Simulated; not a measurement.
# MgTlSe3: one candidate structure

Where does MgTlSe3 go from the start given, cubic perovskite type (Pm-3m, No. 221)?

Program: an electronic-structure code. Level of theory: DFT PBE, scalar-relativistic, plane waves, PAW. These are calculated values, not measurements.

## 1. The structure to begin with

It takes space group Pm-3m (No. 221, cubic). The conventional cell has a = 4.926 Å, b = 4.926 Å, c = 4.926 Å, α = 90.00°, β = 90.00°, γ = 90.00°. Mg (site symmetry m-3m) has 12 Se at 3.48 Å in its first shell of neighbours. Around Tl (site symmetry m-3m) lie 6 Se at 2.46 Å. Se (site symmetry 4/mmm) has 2 Tl at 2.46 Å and 4 Mg at 3.48 Å in its first shell of neighbours.

As a file:

```
Mg Tl Se
1.0
     4.92623    0.00000    0.00000
     0.00000    4.92623    0.00000
     0.00000    0.00000    4.92623
Mg Tl Se
1 1 3
Direct
  0.00000 0.00000 0.00000
  0.50000 0.50000 0.50000
  0.00000 0.50000 0.50000
  0.50000 0.00000 0.50000
  0.50000 0.50000 0.00000
```

## 2. Probe: one point at the start

The input, input.yaml:

```yaml
crystal:
  lattice:
    - [4.926232969, 0.0, 0.0]
    - [0.0, 4.926232969, 0.0]
    - [0.0, 0.0, 4.926232969]
  atoms:
    - { symbol: Mg, position: [0.0, 0.0, 0.0] }
    - { symbol: Tl, position: [0.5, 0.5, 0.5] }
    - { symbol: Se, position: [0.0, 0.5, 0.5] }
    - { symbol: Se, position: [0.5, 0.0, 0.5] }
    - { symbol: Se, position: [0.5, 0.5, 0.0] }
basis:
  ecutwfc: 420
kpoints:
  mp_grid: { grid: [4, 4, 4] }
hamiltonian:
  xc: pbe
scf:
  occupations: { method: gaussian, width: 0.1 }
  lower_state_search: "off"
output:
  forces: true
  stress: true
  eigenvalues: true
```

Run with:

```sh
$ dft run input.yaml --threads 1 --pin off --max-ram 2560MiB --backend cpu --events-out ev --progress --plain --runs-dir out
```

Output, shortened:

```text
[...]
SCF converged after 8 iterations
Free energy (F): -29771.680570 eV
[...]
E sigma→0 (E₀):  -29771.658437 eV
Entropy (-TS):   -0.044267 eV (-8.853 meV/atom)
Fermi energy:    8.475456 eV
[...]
--- Forces (eV/Å), atoms counted from 1 ---
  atom   1  Mg    -0.00000000     0.00000000     0.00000000
  atom   2  Tl     0.00000000    -0.00000000     0.00000000
  atom   3  Se     0.00000000    -0.00000000    -0.00000000
  atom   4  Se    -0.00000000    -0.00000000     0.00000000
  atom   5  Se    -0.00000000    -0.00000000     0.00000000
[...]
--- Stress (GPa, compression-positive) ---
       17.830723       0.000000       0.000000
        0.000000      17.830723       0.000000
        0.000000       0.000000      17.830723
  P = ⅓ Tr σ = 17.8307 GPa (178.307 kbar)
--- Band table (eV; the first three rows and the last of 10) ---
[...]
```

Wall time 4 s (1 thread of Arm Neoverse V2, shared host); peak memory 0.37 GiB.

Read-out: pressure 17.8 GPa, largest force 0.00 eV/Å, gap on this mesh none (metal). Stress or forces are large, so a loose relaxation on a coarse mesh comes first.

## 3. Rough relaxation on the coarse mesh

input.yaml: that of step 2 with these lines changed.

```diff
@@ -24 +24,6 @@
   eigenvalues: true
+relax:
+  adjacent_minimum: "off"
+  f_tol: 0.04
+  max_steps: 70
+  cell: { stress_tol: 0.4 }
```

Run with:

```sh
$ dft run input.yaml --threads 1 --pin off --max-ram 2560MiB --backend cpu --events-out ev --progress --plain --runs-dir out
```

Output:

```text
Warning: RAYON_NUM_THREADS=1 ignored (pool sized by the plan → 1); use --threads N
Engine: dft, aarch64-unknown-linux-gnu
Pseudopotentials: kind: paw
Pseudopotential: Mg, paw, valence charge 10, recommended cutoff 420 eV (normal), Mg.paw
Pseudopotential: Tl, paw, valence charge 13, recommended cutoff 420 eV (normal), Tl.paw
Pseudopotential: Se, paw, valence charge 16, recommended cutoff 420 eV (normal), Se.paw
Functional definition: PBE
  parameter kappa = 0.804
  parameter beta = 0.06672455060314922
  exchange = pbe_x(kappa = kappa, mu = beta*pi^2/3)
  correlation = pbe_c(beta = beta)
Crystal: 5 atoms, lattice volume = 119.549 Å³
Basis set: ecut = 420 eV, 2325 PW (Γ), exchange–correlation on 72×72×72 points (8 copies of the dense FFT grid, shifted against one another)
Bands: 43, of which v1, the nominal top of the filled ones, is band 36 counted from 1 (35 counted from 0)
Symmetry: 48 space group operations
Space group: Pm-3m (ITA 221), of the structure as read, at distance tolerance 4.9e-5 Å
k-points: 10 of 64
Non-local potential: Mg, projectors of the file, l = 0: 3, l = 1: 2, l = 2: 1
Non-local potential: Tl, projectors of the file, l = 0: 2, l = 1: 2, l = 2: 2, l = 3: 1
Non-local potential: Se, projectors of the file, l = 0: 2, l = 1: 2, l = 2: 3, l = 3: 1
PAW form: soft (Blöchl's): semilocal exchange-correlation on the pseudo side does not see the compensation charge
PAW one-centre angular grid: Mg, 110 points (default); XC on 64 Gauss nodes
PAW one-centre angular grid: Tl, 590 points (default); XC on 64 Gauss nodes
PAW one-centre angular grid: Se, 590 points (default); XC on 64 Gauss nodes
Initial density: superposition of atomic densities (neutral atoms: chi_scale 0, normalization atom), corrected by the library's trained network
Initial wavefunctions: pseudopotential atomic-orbital guess
Functional: x = pbe(κ = 0.804, μ = 0.2195149727645171), c = pbe(β = 0.06672455060314922)
SCF iter   1: F=—  HF=-29771.691739 eV  |F-HF|=—  |Δ(HF+E_count)|=         —  Δρ=3.14e-3  dr2=3.42e-2  ethr=1.77e-3  ⟨swp⟩=6.6  Hψ=1704  notcnv=0  defer=6
preconditioner: auto → Kerker (q_TF=auto, 2.501 Å⁻¹)  [metal: Δε(μ)=0.059 eV  Ē_g=11.759 eV  σ=0.100 eV  W_gap=0.32  n_scr=26 (ndim 8)  ℏωp=19.5 eV  f_vac=0.009  D(μ)=7.99/eV (n_scr^D=80)]
SCF iter   2: F=—  HF=-29771.687177 eV  |F-HF|=—  |Δ(HF+E_count)|=   4.56e-3  Δρ=2.13e-3  dr2=1.97e-2  ethr=4.82e-5  ⟨swp⟩=1.0  Hψ=510  notcnv=0  defer=6
SCF iter   3: F=—  HF=-29771.681804 eV  |F-HF|=—  |Δ(HF+E_count)|=   5.37e-3  Δρ=7.50e-4  dr2=2.15e-3  ethr=2.78e-5  ⟨swp⟩=3.0  Hψ=789  notcnv=0  defer=6
SCF iter   4: F=—  HF=-29771.680731 eV  |F-HF|=—  |Δ(HF+E_count)|=   1.07e-3  Δρ=4.99e-4  dr2=3.79e-4  ethr=3.03e-6  ⟨swp⟩=2.0  Hψ=747  notcnv=0  defer=6
SCF iter   5: F=—  HF=-29771.680616 eV  |F-HF|=—  |Δ(HF+E_count)|=   1.15e-4  Δρ=1.13e-4  dr2=2.15e-5  ethr=5.33e-7  ⟨swp⟩=2.9  Hψ=714  notcnv=0  defer=6
SCF iter   6: F=—  HF=-29771.680570 eV  |F-HF|=—  |Δ(HF+E_count)|=   4.53e-5  Δρ=3.14e-5  dr2=1.13e-6  ethr=3.03e-8  ⟨swp⟩=2.0  Hψ=763  notcnv=0  defer=7
SCF iter   7: F=—  HF=-29771.680571 eV  |F-HF|=—  |Δ(HF+E_count)|=   1.75e-7  Δρ=7.93e-6  dr2=8.76e-8  ethr=1.41e-10  ⟨swp⟩=8.4  Hψ=2237  notcnv=0
SCF iter   8: F=-29771.680570 eV  HF=-29771.680570 eV  |F-HF|=3.06e-10  |Δ(HF+E_count)|=   3.14e-8  Δρ=2.67e-6  dr2=1.26e-8  ethr=1.23e-10  ⟨swp⟩=4.0  Hψ=1507  notcnv=0
SCF 1 converged in 8 iterations: F = -29771.680570 eV  dr2 = 1.26e-8
relax step   1: F+E_penalty+E_count = -29771.68057048 eV  Δ(F+E_penalty+E_count) = +0.000e0 eV  max|allowed force component| = 1.756e-28 eV/Å  Δτ_max = 0.0000 Å  P = +17.831 GPa  Ω = 119.549 Å³  (8 SCF iters, dr2 threshold 1.00e-7 eV, accepted)
Crystal: 5 atoms, lattice volume = 137.899 Å³
Basis set: ecut = 420 eV, 2721 PW (Γ), exchange–correlation on 72×72×72 points (8 copies of the dense FFT grid, shifted against one another)
Initial density: handed on by an earlier stage of this run
Initial wavefunctions: those handed on with the density
iter 1 solved again at ethr=2.78e-5 eV; its pass at ethr=3.10e-3 eV (dr2=1.97e-2 eV) is discarded
SCF iter   1: F=—  HF=-29772.944274 eV  |F-HF|=—  |Δ(HF+E_count)|=         —  Δρ=4.15e-3  dr2=1.98e-2  ethr=2.78e-5  ⟨swp⟩=2.0  Hψ=2865  notcnv=0
preconditioner: auto → LDOS  [metal: Δε(μ)=0.057 eV  Ē_g=10.959 eV  σ=0.100 eV  W_gap=0.31  n_scr=32 (ndim 8)  ℏωp=18.2 eV  f_vac=0.022  D(μ)=9.70/eV (n_scr^D=92)  β→1.0]
SCF iter   2: F=—  HF=-29772.942795 eV  |F-HF|=—  |Δ(HF+E_count)|=   1.48e-3  Δρ=1.95e-3  dr2=8.34e-3  ethr=2.78e-5  ⟨swp⟩=2.1  Hψ=856  notcnv=0
SCF iter   3: F=—  HF=-29772.941080 eV  |F-HF|=—  |Δ(HF+E_count)|=   1.72e-3  Δρ=8.95e-4  dr2=2.06e-3  ethr=1.17e-5  ⟨swp⟩=2.0  Hψ=686  notcnv=0
SCF iter   4: F=—  HF=-29772.940833 eV  |F-HF|=—  |Δ(HF+E_count)|=   2.47e-4  Δρ=2.83e-4  dr2=5.27e-5  ethr=2.90e-6  ⟨swp⟩=2.0  Hψ=784  notcnv=0
SCF iter   5: F=—  HF=-29772.940692 eV  |F-HF|=—  |Δ(HF+E_count)|=   1.41e-4  Δρ=6.57e-5  dr2=9.72e-6  ethr=7.42e-8  ⟨swp⟩=2.0  Hψ=786  notcnv=0
SCF iter   6: F=—  HF=-29772.940689 eV  |F-HF|=—  |Δ(HF+E_count)|=   3.16e-6  Δρ=2.33e-5  dr2=1.68e-6  ethr=1.37e-8  ⟨swp⟩=2.0  Hψ=776  notcnv=0
SCF iter   7: F=—  HF=-29772.940689 eV  |F-HF|=—  |Δ(HF+E_count)|=   1.30e-7  Δρ=1.14e-5  dr2=5.82e-7  ethr=7.04e-10  ⟨swp⟩=6.3  Hψ=1928  notcnv=0
SCF iter   8: F=-29772.940689 eV  HF=-29772.940689 eV  |F-HF|=6.67e-8  |Δ(HF+E_count)|=   1.23e-7  Δρ=4.71e-6  dr2=8.33e-8  ethr=7.04e-10  ⟨swp⟩=4.1  Hψ=1359  notcnv=0
SCF 2 converged in 8 iterations: F = -29772.940689 eV  dr2 = 8.33e-8
relax step   2: F+E_penalty+E_count = -29772.94068869 eV  Δ(F+E_penalty+E_count) = -1.260e0 eV  max|allowed force component| = 2.128e-29 eV/Å  Δτ_max = 0.0000 Å  P = +5.624 GPa  Ω = 137.899 Å³  energy of the carried Pulay correction = -3.324e-3 eV  (8 SCF iters, dr2 threshold 5.00e-7 eV, accepted)
Crystal: 5 atoms, lattice volume = 148.368 Å³
Basis set: ecut = 420 eV, 2945 PW (Γ), exchange–correlation on 72×72×72 points (8 copies of the dense FFT grid, shifted against one another)
iter 1 solved again at ethr=6.17e-6 eV; its pass at ethr=3.10e-3 eV (dr2=4.38e-3 eV) is discarded
SCF iter   1: F=—  HF=-29773.169030 eV  |F-HF|=—  |Δ(HF+E_count)|=         —  Δρ=1.86e-3  dr2=4.07e-3  ethr=6.17e-6  ⟨swp⟩=2.0  Hψ=2601  notcnv=0
preconditioner: auto → LDOS  [metal: Δε(μ)=0.032 eV  Ē_g=10.588 eV  σ=0.100 eV  W_gap=0.18  n_scr=32 (ndim 8)  ℏωp=17.5 eV  f_vac=0.029  D(μ)=10.77/eV (n_scr^D=122)  β→1.0]
SCF iter   2: F=—  HF=-29773.168849 eV  |F-HF|=—  |Δ(HF+E_count)|=   1.81e-4  Δρ=9.15e-4  dr2=2.06e-3  ethr=5.74e-6  ⟨swp⟩=2.0  Hψ=783  notcnv=0
SCF iter   3: F=—  HF=-29773.168390 eV  |F-HF|=—  |Δ(HF+E_count)|=   4.59e-4  Δρ=3.96e-4  dr2=4.85e-4  ethr=2.91e-6  ⟨swp⟩=2.0  Hψ=726  notcnv=0
SCF iter   4: F=—  HF=-29773.168300 eV  |F-HF|=—  |Δ(HF+E_count)|=   9.03e-5  Δρ=1.18e-4  dr2=1.41e-5  ethr=6.83e-7  ⟨swp⟩=3.0  Hψ=839  notcnv=0
SCF iter   5: F=—  HF=-29773.168288 eV  |F-HF|=—  |Δ(HF+E_count)|=   1.14e-5  Δρ=2.59e-5  dr2=1.76e-6  ethr=1.99e-8  ⟨swp⟩=2.0  Hψ=786  notcnv=0
SCF iter   6: F=-29773.168288 eV  HF=-29773.168287 eV  |F-HF|=6.47e-8  |Δ(HF+E_count)|=   6.89e-7  Δρ=6.23e-6  dr2=2.49e-8  ethr=7.04e-10  ⟨swp⟩=7.5  Hψ=2126  notcnv=0
SCF 3 converged in 6 iterations: F = -29773.168288 eV  dr2 = 2.49e-8
relax step   3: F+E_penalty+E_count = -29773.16828752 eV  Δ(F+E_penalty+E_count) = -2.276e-1 eV  max|allowed force component| = 5.246e-29 eV/Å  Δτ_max = 0.0000 Å  P = +1.658 GPa  Ω = 148.368 Å³  energy of the carried Pulay correction = -5.018e-3 eV  (6 SCF iters, dr2 threshold 5.00e-7 eV, accepted)
Crystal: 5 atoms, lattice volume = 153.228 Å³
iter 1 solved again at ethr=1.02e-6 eV; its pass at ethr=3.10e-3 eV (dr2=7.21e-4 eV) is discarded
SCF iter   1: F=—  HF=-29773.196503 eV  |F-HF|=—  |Δ(HF+E_count)|=         —  Δρ=7.84e-4  dr2=6.90e-4  ethr=1.02e-6  ⟨swp⟩=2.0  Hψ=2365  notcnv=0
preconditioner: auto → LDOS  [metal: Δε(μ)=0.076 eV  Ē_g=10.461 eV  σ=0.100 eV  W_gap=0.37  n_scr=32 (ndim 8)  ℏωp=17.2 eV  f_vac=0.031  D(μ)=11.24/eV (n_scr^D=122)  β→1.0]
SCF iter   2: F=—  HF=-29773.196514 eV  |F-HF|=—  |Δ(HF+E_count)|=   1.15e-5  Δρ=3.92e-4  dr2=4.09e-4  ethr=9.72e-7  ⟨swp⟩=2.0  Hψ=776  notcnv=0
SCF iter   3: F=—  HF=-29773.196408 eV  |F-HF|=—  |Δ(HF+E_count)|=   1.07e-4  Δρ=1.64e-4  dr2=9.58e-5  ethr=5.76e-7  ⟨swp⟩=2.0  Hψ=723  notcnv=0
SCF iter   4: F=—  HF=-29773.196399 eV  |F-HF|=—  |Δ(HF+E_count)|=   8.89e-6  Δρ=4.81e-5  dr2=3.27e-6  ethr=1.35e-7  ⟨swp⟩=3.0  Hψ=798  notcnv=0
SCF iter   5: F=—  HF=-29773.196397 eV  |F-HF|=—  |Δ(HF+E_count)|=   1.96e-6  Δρ=1.20e-5  dr2=6.75e-7  ethr=4.60e-9  ⟨swp⟩=2.0  Hψ=785  notcnv=0
SCF iter   6: F=-29773.196397 eV  HF=-29773.196397 eV  |F-HF|=5.13e-8  |Δ(HF+E_count)|=   2.13e-7  Δρ=3.67e-6  dr2=7.84e-8  ethr=7.04e-10  ⟨swp⟩=6.5  Hψ=1871  notcnv=0
SCF 4 converged in 6 iterations: F = -29773.196397 eV  dr2 = 7.84e-8
relax step   4: F+E_penalty+E_count = -29773.19639666 eV  Δ(F+E_penalty+E_count) = -2.811e-2 eV  max|allowed force component| = 1.134e-29 eV/Å  Δτ_max = 0.0000 Å  P = +0.285 GPa  Ω = 153.228 Å³  energy of the carried Pulay correction = -5.760e-3 eV  (6 SCF iters, dr2 threshold 5.00e-7 eV, accepted)
Initial wavefunctions: pseudopotential atomic-orbital guess (no wavefunctions were taken with the density)
iter 1 solved again at ethr=1.38e-7 eV; its pass at ethr=3.10e-3 eV (dr2=9.77e-5 eV) is discarded
SCF iter   1: F=—  HF=-29773.175181 eV  |F-HF|=—  |Δ(HF+E_count)|=         —  Δρ=1.30e-3  dr2=9.11e-5  ethr=1.38e-7  ⟨swp⟩=3.0  Hψ=2622  notcnv=0
preconditioner: auto → LDOS  [metal: Δε(μ)=0.076 eV  Ē_g=10.459 eV  σ=0.100 eV  W_gap=0.37  n_scr=32 (ndim 8)  ℏωp=17.2 eV  f_vac=0.029  D(μ)=11.24/eV (n_scr^D=122)  β→1.0]
SCF iter   2: F=—  HF=-29773.202673 eV  |F-HF|=—  |Δ(HF+E_count)|=   2.75e-2  Δρ=8.07e-5  dr2=2.13e-5  ethr=1.28e-7  ⟨swp⟩=2.0  Hψ=777  notcnv=0
SCF iter   3: F=—  HF=-29773.202661 eV  |F-HF|=—  |Δ(HF+E_count)|=   1.11e-5  Δρ=3.68e-5  dr2=2.24e-6  ethr=3.00e-8  ⟨swp⟩=2.0  Hψ=774  notcnv=0
SCF iter   4: F=—  HF=-29773.202666 eV  |F-HF|=—  |Δ(HF+E_count)|=   4.37e-6  Δρ=1.90e-5  dr2=1.46e-6  ethr=3.16e-9  ⟨swp⟩=2.0  Hψ=755  notcnv=0
SCF iter   5: F=—  HF=-29773.202666 eV  |F-HF|=—  |Δ(HF+E_count)|=   3.97e-8  Δρ=3.37e-6  dr2=2.79e-8  ethr=2.05e-9  ⟨swp⟩=2.4  Hψ=758  notcnv=0
SCF iter   6: F=—  HF=-29773.202666 eV  |F-HF|=—  |Δ(HF+E_count)|=   4.33e-8  Δρ=1.33e-6  dr2=8.63e-9  ethr=3.93e-11  ⟨swp⟩=2.0  Hψ=768  notcnv=0
SCF iter   7: F=-29773.202666 eV  HF=-29773.202666 eV  |F-HF|=8.19e-10  |Δ(HF+E_count)|=   2.28e-9  Δρ=5.83e-7  dr2=1.31e-9  ethr=4.51e-12  ⟨swp⟩=4.1  Hψ=1348  notcnv=0
SCF 5 converged in 7 iterations: F = -29773.202666 eV  dr2 = 1.31e-9
relax step   5: F+E_penalty+E_count = -29773.20266589 eV  Δ(F+E_penalty+E_count) = -6.269e-3 eV  max|allowed force component| = 6.626e-30 eV/Å  Δτ_max = 0.0000 Å  P = +0.324 GPa  Ω = 153.228 Å³  stress off target by 3.24e-1 GPa  SCF on the basis re-selected at this cell (its energy is not comparable with the rows above)  (7 SCF iters)
basis re-selected at this cell: Δ(F+E_penalty+E_count) = -6.269e-3 eV, ΔP = +0.039 GPa vs the last step (what re-selecting the basis moved, of the pressure what is left beyond the Pulay correction that the steps carried, after the strain that the cell walked since its last selection, with what the two solves' SCF thresholds leave and, on support functions, any second-order correction that the steps lacked; it is no measure of the basis error at this ecutwfc). This SCF's stress stands 3.24e-1 GPa from its target on what of the cell is left free (relax.cell.stress_tol is 4.00e-1 GPa) and its largest allowed force component is 6.63e-30 eV/Å (relax.f_tol is 4.00e-2 eV/Å): within both
SCF converged after 7 iterations
Free energy (F): -29773.202666 eV
Harris-Foulkes:  -29773.202666 eV  (|F-HF|=8.19e-10)
Internal energy: -29773.146396 eV  (E = F + TS)
E sigma→0 (E₀):  -29773.174531 eV
Entropy (-TS):   -0.056269 eV (-11.254 meV/atom)
Fermi energy:    5.344480 eV
--- Per-component energies (eV) ---
  E_band       = -1666.386947
  E_kinetic    = 763.882008
  E_local      = -11152.130491  (includes V_loc(G=0)·N_el)
  E_nonlocal   = -1373.144751
  E_hartree    = 5109.373835
  E_xc         = -566.776240
  E_vxc        = -467.117018  (∫ρ·V_xc dr)
  E_paw        = -16197.686552  (= ΣΔE_a)
  E_vpaw       = 343.376900  (= ΣTr[D̂ρ^β])
  E_aug_tail   = -0.001733  (compensation charges beyond the density's cutoff)
  E_ewald      = -6356.662473
  E_smearing   = -0.056269  (= −TS)
  E_closure    = 0.000000  (closes the sum)
  Σ components = -29773.202666   (vs F -29773.202666, Δ=0.00e0)
--- Forces (eV/Å), atoms counted from 1 ---
  atom   1  Mg     0.00000000    -0.00000000     0.00000000
  atom   2  Tl    -0.00000000     0.00000000    -0.00000000
  atom   3  Se    -0.00000000     0.00000000     0.00000000
  atom   4  Se     0.00000000    -0.00000000     0.00000000
  atom   5  Se    -0.00000000    -0.00000000    -0.00000000
  max |Σ_I F_I| component: 8.94e-30 eV/Å
--- Stress (GPa, compression-positive) ---
        0.324427      -0.000000      -0.000000
       -0.000000       0.324427       0.000000
       -0.000000       0.000000       0.324427
  P = ⅓ Tr σ = 0.3244 GPa (3.244 kbar)
--- Band table (eV; the first three rows and the last of 10) ---
  k-point 0: bands = ["-72.5748", "-41.5616", "-41.5611", "-41.5611", "-41.5194", "-41.5194", "-41.5194", "-41.5184", "-41.5184", "-41.5184", "-41.4089", "-41.4089", "-41.4089", "-41.4087", "-41.4087", "-41.4082", "-39.3288", "-39.3288", "-39.3288", "-7.6826", "-7.3318", "-7.3318", "-5.6672", "-5.6672", "-5.6672", "-4.2634", "-4.2634", "1.5002", "1.5002", "1.5002", "2.3356", "4.7720", "4.7720", "4.7720", "4.8523", "4.8533", "4.8533", "4.8533", "10.6442", "10.6442", "11.0030", "11.0030", "11.0030"]
  k-point 1: bands = ["-72.5748", "-41.5615", "-41.5611", "-41.5611", "-41.5194", "-41.5192", "-41.5192", "-41.5185", "-41.5185", "-41.5184", "-41.4089", "-41.4089", "-41.4089", "-41.4087", "-41.4086", "-41.4083", "-39.3288", "-39.3288", "-39.3288", "-7.5741", "-7.3289", "-7.1169", "-5.6760", "-5.6760", "-5.6670", "-4.8858", "-4.2596", "0.7574", "1.6431", "1.6431", "3.1008", "4.5271", "4.5271", "4.5663", "4.7563", "4.8576", "4.8576", "6.5609", "9.4201", "10.3359", "10.3359", "11.5192", "11.9195"]
  k-point 2: bands = ["-72.5748", "-41.5614", "-41.5611", "-41.5610", "-41.5194", "-41.5189", "-41.5189", "-41.5189", "-41.5189", "-41.5184", "-41.4089", "-41.4089", "-41.4089", "-41.4087", "-41.4085", "-41.4084", "-39.3288", "-39.3288", "-39.3288", "-7.5247", "-7.3260", "-6.5399", "-5.7844", "-5.6847", "-5.6847", "-5.6669", "-4.2558", "0.5316", "1.8106", "1.8106", "2.7724", "4.2348", "4.2348", "4.3843", "4.8965", "4.8965", "6.6372", "7.4896", "8.6081", "10.0187", "10.0187", "11.3276", "12.7139"]
  k-point 9: bands = ["-72.5748", "-41.5610", "-41.5610", "-41.5610", "-41.5189", "-41.5189", "-41.5189", "-41.5188", "-41.5188", "-41.5188", "-41.4090", "-41.4088", "-41.4088", "-41.4085", "-41.4085", "-41.4085", "-39.3288", "-39.3288", "-39.3288", "-6.4917", "-6.4917", "-6.4917", "-6.0940", "-6.0940", "-5.7038", "-5.7038", "-5.7038", "-2.6433", "2.8233", "2.8233", "2.8233", "4.8579", "5.8416", "5.8416", "5.8416", "5.8562", "5.8562", "9.3345", "9.3345", "9.3345", "10.6988", "11.0405", "11.0405"]
--- Relaxed structure (4 steps of the walk, 4 accepted, 1 SCFs on fresh bases) ---
  F+E_penalty+E_count = -29773.20266589 eV   max|allowed force component| = 6.626e-30 eV/Å   (the final SCF, on the basis selected at the relaxed cell)
  cell:  # Å, volume = 153.2285 Å³
    - [5.351142204344891, 1.0111132208032992e-33, 0.0]
    - [2.038275857809825e-33, 5.35114220434489, 6.419766481290786e-34]
    - [-1.0271626370065257e-33, 8.9876730738071e-34, 5.35114220434489]
  atoms:
    - { symbol: Mg, position: [4.235333813009024e-35, 2.8018362147414847e-35, -1.6941335251885812e-35] }
    - { symbol: Tl, position: [0.5, 0.5, 0.5] }
    - { symbol: Se, position: [-5.807294247388928e-34, 0.5, 0.5] }
    - { symbol: Se, position: [0.5, 8.563519174925592e-34, 0.5] }
    - { symbol: Se, position: [0.5, 0.5, -1.8570309795361228e-35] }
```

Wall time 22 s (1 thread of Arm Neoverse V2, shared host); peak memory 0.38 GiB.

Relaxation path:

| step | energy from step 1 (eV/cell) | largest force component (eV/Å) | pressure (GPa) | volume (Å³) |
| --- | --- | --- | --- | --- |
| 1 | 0.0000 | 0.0000 | 17.83 | 119.55 |
| 2 | -1.2601 | 0.0000 | 5.62 | 137.90 |
| 3 | -1.4877 | 0.0000 | 1.66 | 148.37 |
| 4 | -1.5158 | 0.0000 | 0.28 | 153.23 |
| 5 | -1.5221 | 0.0000 | 0.32 | 153.23 |

Step 1 is the start. Step 5 repeats the geometry before it on a plane-wave basis chosen anew for that cell, so its energy need not be comparable with the rows above.

|  | before | after | change |
| --- | --- | --- | --- |
| a (Å) | 4.926 | 5.351 | +8.6 % |
| b (Å) | 4.926 | 5.351 | +8.6 % |
| c (Å) | 4.926 | 5.351 | +8.6 % |
| volume (Å³/atom) | 23.91 | 30.65 | +28.2 % |
| shortest distance (Å) | 2.463 | 2.676 | +8.6 % |
| space group (0.01 Å) | Pm-3m | Pm-3m | same |

Forces and stress were held to the start's 48 operations: a distortion of lower symmetry was not tested.

[end of part 1 of 2]
